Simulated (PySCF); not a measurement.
# FeF₄ (-2): ligand-field states, part 3 of 3

PySCF 2.14.0. Atoms count from 0. Earlier steps stand in the parts before.

## 8. Ligand-field states: state-averaged CASSCF (angle to the S4 axis at 80°) in water

What the job is given:

```
{"job": {"kind": "lf", "basis": {"metal": "x2c-TZVPall", "ligand": "x2c-SVPall"}, "nevpt": true, "solvent": "water", "reuse": true}, "charge": -2, "metal": "Fe", "open_shell": "d6"}
Fe     0.000000     0.000000     0.000000
F      1.364874     1.364874     0.340350
F     -1.364874    -1.364874     0.340350
F     -1.364874     1.364874    -0.340350
F      1.364874    -1.364874    -0.340350
```

Level: state-averaged CASSCF of the metal d shell, SC-NEVPT2 on the averaged canonical orbitals, state-interaction spin-orbit coupling.

Log:

```text
basis functions 104, electrons 64, active (6e, 5o)
start from the orbitals of the previous structure
stage 1: DIIS on the effective Fock matrix, level shift 0.30
cycle   1  E = -1668.7734414852  dE = -1.669e+03  max|g| = 1.194e+00
cycle   2  E = -1669.3145490392  dE = -5.411e-01  max|g| = 2.818e-01
cycle   3  E = -1669.3583115389  dE = -4.376e-02  max|g| = 7.371e-02
cycle   4  E = -1669.3624240039  dE = -4.112e-03  max|g| = 4.873e-02
cycle   5  E = -1669.3670398983  dE = -4.616e-03  max|g| = 1.897e-02
cycle   6  E = -1669.3677325944  dE = -6.927e-04  max|g| = 1.413e-02
cycle   7  E = -1669.3680545377  dE = -3.219e-04  max|g| = 7.471e-03
cycle   8  E = -1669.3681585586  dE = -1.040e-04  max|g| = 4.151e-03
cycle   9  E = -1669.3681828465  dE = -2.429e-05  max|g| = 2.358e-03
cycle  10  E = -1669.3681876804  dE = -4.834e-06  max|g| = 1.326e-03
cycle  11  E = -1669.3681898683  dE = -2.188e-06  max|g| = 8.010e-04
cycle  12  E = -1669.3681904031  dE = -5.348e-07  max|g| = 4.173e-04
cycle  13  E = -1669.3681905656  dE = -1.624e-07  max|g| = 2.151e-04
cycle  14  E = -1669.3681906015  dE = -3.590e-08  max|g| = 1.023e-04
cycle  15  E = -1669.3681906086  dE = -7.100e-09  max|g| = 5.906e-05
cycle  16  E = -1669.3681906118  dE = -3.198e-09  max|g| = 3.380e-05
cycle  17  E = -1669.3681906138  dE = -2.060e-09  max|g| = 2.093e-05
cycle  18  E = -1669.3681906150  dE = -1.206e-09  max|g| = 1.621e-05
cycle  19  E = -1669.3681906155  dE = -4.370e-10  max|g| = 1.292e-05
cycle  20  E = -1669.3681906156  dE = -1.746e-10  max|g| = 6.800e-06
converged average energy = -1669.3681906156

 mult deg   label        CASSCF/cm-1   NEVPT2/cm-1
   5   1   5A1                 0.0           0.0
   5   2   5E               2835.6        3945.7
   5   1   5B1              6820.2        8203.4
   3   1   3A2             16509.7       12718.6
   3   2   3E              17624.8       14622.5
   3   1   3B1             19885.6       17131.8
   5   1   5B2             16284.3       19625.1
   3   2   3E              22372.9       20437.7
   3   1   3A1             23250.8       22210.4
   1   1   1B2             27692.0       24024.7
   3   1   3B2             25513.7       24299.5
   3   1   3B1             26153.6       24619.8
   1   1   1B1             28614.6       24931.8
   3   2   3E              27035.6       25431.0
   3   2   3E              27705.9       25741.1
   1   2   1E              28732.5       25757.0
   3   2   3E              26198.5       25827.7
   3   1   3A2             26517.5       26324.4
   1   1   1A1             29213.9       26725.4
   3   1   3B2             28510.4       26811.6
   3   1   3A1             29378.6       27304.6
   3   1   3A2             29911.3       28381.9
   3   2   3E              32036.1       30186.0
   1   1   1A1             33788.6       30424.3
   1   2   1E              33661.6       30628.1
   3   1   3B1             32129.7       30924.8
   1   1   1B1             34189.9       31516.6
   3   2   3E              33237.7       31837.5
   1   1   1B1             37767.6       32983.0
   1   1   1B2             34805.1       33120.3
   3   1   3A1             35051.6       33981.7
   1   1   1A1             37522.5       34493.2
   3   1   3A2             34658.1       34747.2
   1   2   1E              35920.5       35314.7
   1   1   1A2             36426.8       36136.7
   3   1   3B1             39585.7       37275.3
   3   1   3A2             38394.3       38376.3
   3   2   3E              38332.3       38853.9
   1   2   1E              41184.4       39069.3
   1   1   1A2             40928.3       39730.6
   3   1   3B2             39412.4       40284.3
   3   2   3E              42614.3       41242.6
   1   1   1B2             43883.7       42124.0
   1   1   1B1             44034.6       43224.4
   1   2   1E              45243.4       43261.9
   1   1   1A1             46191.6       44053.5
   1   2   1E              48720.7       44715.4
   1   2   1E              47584.3       44872.0
   1   1   1B2             48003.9       45402.2
   3   1   3B2             46291.9       45445.1
   3   1   3A1             46339.4       45860.6
   1   1   1A1             46794.9       47691.2
   1   1   1B1             54350.4       49494.0
   1   1   1A1             54289.0       51519.2
   3   2   3E              59237.6       53287.1
   1   1   1B2             57286.6       53646.9
   1   2   1E              59064.6       55311.7
   1   1   1A2             59909.6       55876.9
   3   1   3A2             62420.2       56061.7
   3   2   3E              62501.0       57718.6

spin-orbit levels / cm-1
      0.00  x1  5A1 0.99
     10.19  x2  5A1 0.99
     40.76  x2  5A1 1.00
   3790.28  x2  5E 1.00
   3891.18  x1  5E 0.99
   3898.25  x1  5E 0.99
   3999.67  x2  5E 0.99
   4091.32  x1  5E 1.00
   4121.44  x1  5E 0.99
   4213.02  x2  5E 1.00
   8229.42  x1  5B1 0.99
   8229.62  x1  5B1 1.00
   8259.54  x2  5B1 1.00
   8269.42  x1  5B1 1.00
  12672.54  x1  3A2 0.95 3E 0.05
  12716.25  x2  3A2 0.97 3E 0.03
  14469.01  x1  3E 0.97
  14565.20  x1  3E 1.00
  14725.84  x2  3E 0.95 3A2 0.03
  14814.38  x1  3E 1.00
  14894.05  x1  3E 0.94 3A2 0.05
  17199.86  x2  3B1 0.98
  17232.72  x1  3B1 0.97
  19671.51  x1  5B2 0.99
  19671.57  x1  5B2 0.99
  19672.46  x2  5B2 1.00
  19672.64  x1  5B2 1.00
  20312.45  x1  3E 0.99
  20380.01  x1  3E 0.99
  20473.41  x2  3E 0.98
```

Run time: 4.9 s. Hardware: 1 thread of Intel Xeon Platinum 8488C, shared host; peak memory 0.27 GiB.

Key values:

```csv
quantity,value
spin-orbit constant ζ,401 cm⁻¹
```

Powder susceptibility:

```csv
T (K),χT (cm³ K/mol),μ(eff)
2,0.935,2.73
20,3.121,5.00
100,3.322,5.15
300,3.366,5.19
```

## 9. Ligand-field states: state-averaged CASSCF (angle to the S4 axis at 90°) in water

What the job is given:

```
{"job": {"kind": "lf", "basis": {"metal": "x2c-TZVPall", "ligand": "x2c-SVPall"}, "nevpt": true, "solvent": "water", "reuse": true}, "charge": -2, "metal": "Fe", "open_shell": "d6"}
Fe     0.000000     0.000000     0.000000
F      1.385929     1.385929     0.000000
F     -1.385929    -1.385929     0.000000
F     -1.385929     1.385929     0.000000
F      1.385929    -1.385929     0.000000
```

Level: state-averaged CASSCF of the metal d shell, SC-NEVPT2 on the averaged canonical orbitals, state-interaction spin-orbit coupling.

Log:

```text
basis functions 104, electrons 64, active (6e, 5o)
start from the orbitals of the previous structure
stage 1: DIIS on the effective Fock matrix, level shift 0.30
cycle   1  E = -1668.3945903293  dE = -1.668e+03  max|g| = 1.877e+00
cycle   2  E = -1669.2768548803  dE = -8.823e-01  max|g| = 3.967e-01
cycle   3  E = -1669.3466291023  dE = -6.977e-02  max|g| = 1.039e-01
cycle   4  E = -1669.3535750689  dE = -6.946e-03  max|g| = 5.494e-02
cycle   5  E = -1669.3611726822  dE = -7.598e-03  max|g| = 2.548e-02
cycle   6  E = -1669.3618122746  dE = -6.396e-04  max|g| = 1.637e-02
cycle   7  E = -1669.3623907097  dE = -5.784e-04  max|g| = 1.015e-02
cycle   8  E = -1669.3625904963  dE = -1.998e-04  max|g| = 6.259e-03
cycle   9  E = -1669.3626174645  dE = -2.697e-05  max|g| = 3.679e-03
cycle  10  E = -1669.3626260649  dE = -8.600e-06  max|g| = 2.142e-03
cycle  11  E = -1669.3626292964  dE = -3.232e-06  max|g| = 1.197e-03
cycle  12  E = -1669.3626302499  dE = -9.534e-07  max|g| = 1.390e-03
cycle  13  E = -1669.3626311626  dE = -9.127e-07  max|g| = 1.028e-03
cycle  14  E = -1669.3626317127  dE = -5.501e-07  max|g| = 7.156e-04
cycle  15  E = -1669.3626319777  dE = -2.650e-07  max|g| = 3.536e-04
cycle  16  E = -1669.3626320641  dE = -8.648e-08  max|g| = 2.415e-04
cycle  17  E = -1669.3626320980  dE = -3.390e-08  max|g| = 1.977e-04
cycle  18  E = -1669.3626321082  dE = -1.013e-08  max|g| = 1.683e-04
cycle  19  E = -1669.3626321141  dE = -5.936e-09  max|g| = 1.359e-04
cycle  20  E = -1669.3626321181  dE = -3.969e-09  max|g| = 1.077e-04
cycle  21  E = -1669.3626321203  dE = -2.194e-09  max|g| = 9.149e-05
cycle  22  E = -1669.3626321213  dE = -1.071e-09  max|g| = 8.128e-05
cycle  23  E = -1669.3626321220  dE = -6.953e-10  max|g| = 7.710e-05
cycle  24  E = -1669.3626321226  dE = -5.186e-10  max|g| = 7.297e-05
cycle  25  E = -1669.3626321235  dE = -8.999e-10  max|g| = 5.976e-05
cycle  26  E = -1669.3626321242  dE = -7.592e-10  max|g| = 4.503e-05
cycle  27  E = -1669.3626321248  dE = -5.643e-10  max|g| = 3.762e-05
cycle  28  E = -1669.3626321252  dE = -4.113e-10  max|g| = 3.316e-05
cycle  29  E = -1669.3626321254  dE = -2.424e-10  max|g| = 2.697e-05
cycle  30  E = -1669.3626321256  dE = -1.414e-10  max|g| = 2.076e-05
cycle  31  E = -1669.3626321257  dE = -8.026e-11  max|g| = 1.801e-05
cycle  32  E = -1669.3626321257  dE = -6.276e-11  max|g| = 1.604e-05
cycle  33  E = -1669.3626321258  dE = -4.366e-11  max|g| = 1.389e-05
cycle  34  E = -1669.3626321258  dE = -2.251e-11  max|g| = 1.253e-05
cycle  35  E = -1669.3626321258  dE = -1.569e-11  max|g| = 1.149e-05
cycle  36  E = -1669.3626321258  dE = -2.001e-11  max|g| = 9.901e-06
converged average energy = -1669.3626321258

 mult deg   label        CASSCF/cm-1   NEVPT2/cm-1
   5   1   5A1g                0.0           0.0
   5   2   5Eg              2753.5        3985.9
   5   1   5B2g             7660.2        9261.3
   3   1   3A2g            15903.5       11805.4
   3   2   3Eg             16703.7       13432.7
   3   1   3B2g            18619.1       15496.9
   3   2   3Eg             21902.8       19639.3
   5   1   5B1g            18093.7       21898.9
   3   1   3A1g            23347.5       22324.1
   1   1   1B1g            27146.6       23232.0
   1   1   1B2g            28169.1       24119.1
   3   1   3B1g            25628.5       24607.7
   1   2   1Eg             27931.1       24778.3
   3   1   3B2g            26365.6       24913.8
   3   2   3Eg             26939.1       25226.2
   1   1   1A1g            28242.8       25650.0
   3   2   3Eg             26168.9       25821.6
   3   2   3Eg             27664.3       26007.3
   3   1   3B1g            28026.1       26159.2
   3   1   3A2g            26558.4       26572.3
   3   1   3A1g            29508.7       27440.9
   3   1   3A2g            30317.7       28855.1
   1   1   1A1g            33446.6       29634.3
   1   2   1Eg             33309.4       29784.9
   1   1   1B2g            33443.1       29882.9
   3   2   3Eg             32595.6       30689.3
   3   1   3B2g            32802.8       31810.5
   3   2   3Eg             33559.2       32296.3
   1   1   1B1g            35004.5       33403.1
   1   1   1B2g            37555.6       33505.4
   1   1   1A1g            37473.2       34383.1
   3   1   3A1g            35873.6       34984.1
   1   2   1Eg             35885.2       35383.3
   3   1   3A2g            35711.6       36065.9
   1   1   1A2g            36323.9       36198.5
   3   1   3B2g            40258.4       38211.5
   1   2   1Eg             41261.1       38626.5
   3   1   3A2g            39684.6       39953.0
   1   1   1A2g            41443.6       40333.1
   3   2   3Eg             39702.4       40433.8
   1   1   1B1g            43792.8       41045.5
   3   1   3B1g            41035.6       42307.7
   3   2   3Eg             43611.2       42819.0
   1   2   1Eg             45798.2       43312.4
   1   1   1B2g            45035.3       44478.1
   1   1   1A1g            46767.5       44544.9
   1   2   1Eg             48091.5       45805.3
   1   2   1Eg             49300.8       46599.4
   3   1   3B1g            47729.0       47269.3
   1   1   1B1g            48844.0       47472.5
   3   1   3A1g            48021.9       48061.5
   1   1   1A1g            47863.3       49268.1
   1   1   1B2g            54756.5       50150.7
   1   1   1A1g            55708.5       53204.3
   3   2   3Eg             59288.3       53478.8
   1   1   1B1g            58489.7       55233.1
   1   2   1Eg             60009.1       56568.5
   1   1   1A2g            60944.7       56993.1
   3   1   3A2g            63060.5       57028.5
   3   2   3Eg             63355.2       59226.7

spin-orbit levels / cm-1
      0.00  x1  5A1g 0.99
     10.37  x2  5A1g 0.99
     41.45  x1  5A1g 1.00
     41.46  x1  5A1g 1.00
   3829.84  x2  5Eg 1.00
   3932.26  x1  5Eg 0.99
   3935.96  x1  5Eg 0.99
   4039.65  x2  5Eg 0.99
   4132.69  x1  5Eg 1.00
   4162.21  x1  5Eg 0.99
   4255.51  x2  5Eg 1.00
   9282.79  x1  5B2g 0.99
   9283.41  x1  5B2g 0.99
   9313.06  x2  5B2g 1.00
   9322.95  x1  5B2g 1.00
  11743.70  x1  3A2g 0.93 3Eg 0.07
  11794.25  x2  3A2g 0.95 3Eg 0.04
  13274.34  x1  3Eg 0.96 3B2g 0.03
  13390.56  x1  3Eg 1.00
  13541.74  x2  3Eg 0.93 3A2g 0.04
  13622.41  x1  3Eg 0.99
  13722.41  x1  3Eg 0.93 3A2g 0.07
  15585.72  x2  3B2g 0.97
  15627.70  x1  3B2g 0.96 3Eg 0.03
  19504.99  x1  3Eg 0.99
  19575.47  x1  3Eg 0.99
  19683.47  x2  3Eg 0.99
  19819.00  x1  3Eg 0.98
  19825.29  x1  3Eg 1.00
  21938.73  x1  5B1g 0.99
```

It took 5.5 s on 1 thread of Intel Xeon Platinum 8488C, shared host; peak memory 0.27 GiB.

From this job:

```csv
quantity,value
spin-orbit constant ζ,402 cm⁻¹
```

Powder susceptibility:

```csv
T (K),χT (cm³ K/mol),μ(eff)
2,0.917,2.71
20,3.110,4.99
100,3.317,5.15
300,3.361,5.18
```

## 10. Ligand field across the series

From the NEVPT2 states (cm⁻¹; the spread is that of the fitted one-electron ligand-field levels):

```csv
step,setting,ground state,next state,orbital spread,Racah B,ζ,"μ(eff), 300 K"
2,as given,5E,5T2 at 4066,3709,950,400,5.19
3,angle to the S4 axis at 45,5B1,5B2 at 2040,6656,956,400,5.34
4,angle to the S4 axis at 50,5B1,5A1 at 1475,5205,952,400,5.23
5,angle to the S4 axis at 60,5A1,5B1 at 1859,6552,954,400,5.20
6,angle to the S4 axis at 65,5A1,5B1 at 3679,9436,962,400,5.20
7,angle to the S4 axis at 72,5A1,5E at 3890,13425,983,400,5.20
8,angle to the S4 axis at 80,5A1,5E at 3946,17214,1012,401,5.19
9,angle to the S4 axis at 90,5A1g,5Eg at 3986,19247,1025,402,5.18
```

## 11. Summary of results

What follows sums up all 3 parts.

| quantity | value |
| --- | --- |
| spin-orbit constant ζ (step 2, state-averaged CASSCF in water) | 400 cm⁻¹ |
| ground multiplicity, μ(eff) at 300 K (step 2, 4 donors at 1.96 Å) | 5, 5.19 μB |
| ground multiplicity, μ(eff) at 300 K (step 3, 4 donors at 1.96 Å) | 5, 5.34 μB |
| ground multiplicity, μ(eff) at 300 K (step 4, 4 donors at 1.96 Å) | 5, 5.23 μB |
| ground multiplicity, μ(eff) at 300 K (step 5, 4 donors at 1.96 Å) | 5, 5.20 μB |
| ground multiplicity, μ(eff) at 300 K (step 6, 4 donors at 1.96 Å) | 5, 5.20 μB |
| ground multiplicity, μ(eff) at 300 K (step 7, 4 donors at 1.96 Å) | 5, 5.20 μB |
| ground multiplicity, μ(eff) at 300 K (step 8, 4 donors at 1.96 Å) | 5, 5.19 μB |
| ground multiplicity, μ(eff) at 300 K (step 9, 4 donors at 1.96 Å) | 5, 5.18 μB |

In words: In step 2, χT goes from 0.60 at 2 K to 3.37 cm³ K/mol at 300 K, as higher levels fill or mix in. The spread of the ligand-field levels runs from 3709 cm⁻¹ (as given) to 19247 cm⁻¹ (angle to the S4 axis at 90); μ(eff) at 300 K: 5.18 to 5.34 μB.
